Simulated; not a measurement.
**FH4OPSi: rigid scan of one bond length in Python**

How does the energy of FH4OPSi change as one bond is stretched? Wanted for FH4OPSi: a rigid scan of one bond length. SMILES: F[SiH2]OP.

Computed with an electronic-structure code, driven from Python. Level of theory: r2SCAN0/def2-SVP.

**1. Starting point**

Bond lengths: F1–Si2 1.538 Å, Si2–O3 1.663 Å, O3–P4 1.707 Å, Si2–H5 1.495 Å, Si2–H6 1.487 Å, P4–H7 1.445 Å, P4–H8 1.417 Å. Angles: F1–Si2–O3 106.5°, F1–Si2–H5 108.8°, F1–Si2–H6 108.4°, O3–Si2–H5 111.1°, O3–Si2–H6 111.9°, H5–Si2–H6 109.9°, Si2–O3–P4 110.2°, O3–P4–H7 95.6°, O3–P4–H8 95.6°, H7–P4–H8 93.5°.

The script holds or builds the structure itself.

**2. Script**

Input file fh4opsi.py:

```python
'''Stretching a bond of FH4OPSi, the rest held rigid.'''

import dft as az
import matplotlib.pyplot as plt
import numpy as np

GEOMETRY = '''
F    -1.74890    1.71930   -0.49250
Si   -0.42950    1.09860   -0.00330
O    -0.37870   -0.44720   -0.61310
P     1.04870   -1.23420   -0.10780
H     0.70960    1.91730   -0.51920
H    -0.42780    1.10960    1.48400
H     0.47300   -1.81920    1.08180
H     0.84580   -2.40140   -0.88570
'''

system = az.Crystal.molecule()
for line in GEOMETRY.strip().splitlines():
    symbol, *xyz = line.split()
    system = system.atom(symbol, [float(v) for v in xyz])

symbols = [site.symbol for site in system.cartesian_sites]
start = np.array([site.position_ang for site in system.cartesian_sites])
axis = (start[4] - start[1]) / np.linalg.norm(start[4] - start[1])
moving = [4]
lengths, energies = [1.27, 1.38, 1.49, 1.64, 1.87, 2.24, 2.69, 3.29], []
for length in lengths:
    xyz = start.copy()
    xyz[moving] += (length - np.linalg.norm(start[4] - start[1])) * axis
    point = az.Crystal.molecule()
    for symbol, place in zip(symbols, xyz):
        point = point.atom(symbol, place.tolist())
    calculation = point.calculation()
    calculation = calculation.basis(gaussian='def2-SVP')
    calculation = calculation.functional('r2scan0')
    r = calculation.run(threads=1).report
    energies.append(r['free_energy_ev'])
    print(f'r = {length:6.3f} A  E = {energies[-1]:.5f} eV  <S^2> = {abs(r["mean_field"]["state"]["spin_squared"]):.3f}')

print('energy above the lowest point (eV):', [round(e - min(energies), 3) for e in energies])
plt.figure(figsize=(4.5, 3))
plt.plot(lengths, np.array(energies) - min(energies), 'o-')
plt.xlabel('bond length (A)')
plt.ylabel('E - E(min) (eV)')
plt.tight_layout()
plt.savefig('scan.png', dpi=100)
```

**3. Running it**

The run is started by

```bash
$ python fh4opsi.py
```

The log of the run:

```text
r =  1.270 A  E = -21983.27621 eV  <S^2> = 0.000
r =  1.380 A  E = -21983.74289 eV  <S^2> = 0.000
r =  1.490 A  E = -21983.85152 eV  <S^2> = 0.000
r =  1.640 A  E = -21983.65612 eV  <S^2> = 0.000
r =  1.870 A  E = -21982.98891 eV  <S^2> = 0.000
r =  2.240 A  E = -21981.69102 eV  <S^2> = 0.000
r =  2.690 A  E = -21980.30227 eV  <S^2> = 0.000
r =  3.290 A  E = -21978.98421 eV  <S^2> = 0.000
energy above the lowest point (eV): [0.575, 0.109, 0.0, 0.195, 0.863, 2.16, 3.549, 4.867]
```

It took 63 s on 1 thread of Arm Neoverse N1, shared host; peak memory 0.28 GiB.

**4. Run by run**

From the records of these 8 runs:

| run | distance (Å) | energy from run 3 (eV) | SCF cycles | CPU time (s) |
| --- | --- | --- | --- | --- |
| 1 | 1.27 | 0.5753 | 17 | 7.8 |
| 2 | 1.38 | 0.1086 | 17 | 7.7 |
| 3 | 1.49 | 0.0000 | 17 | 7.7 |
| 4 | 1.64 | 0.1954 | 17 | 7.7 |
| 5 | 1.87 | 0.8626 | 17 | 7.2 |
| 6 | 2.24 | 2.1605 | 17 | 7.7 |
| 7 | 2.69 | 3.5492 | 17 | 7.5 |
| 8 | 3.29 | 4.8673 | 20 | 7.7 |

**5. Summary of results**

```
                  quantity     value
             runs compared         8
           range of energy  4.867 eV
lowest point, distance (Å)      1.49
```

In words: The lowest point, at 1.49, lies inside the range. The ends stand 0.575 and 4.87 eV above it. The rest of the molecule is held rigid at a force-field or estimated start geometry, and the basis set is modest; single-reference methods fail as a bond breaks. The orbitals are restricted, so S² is zero by construction. Toward dissociation an unrestricted state lies under the restricted one, by 1 to 2 eV or more.
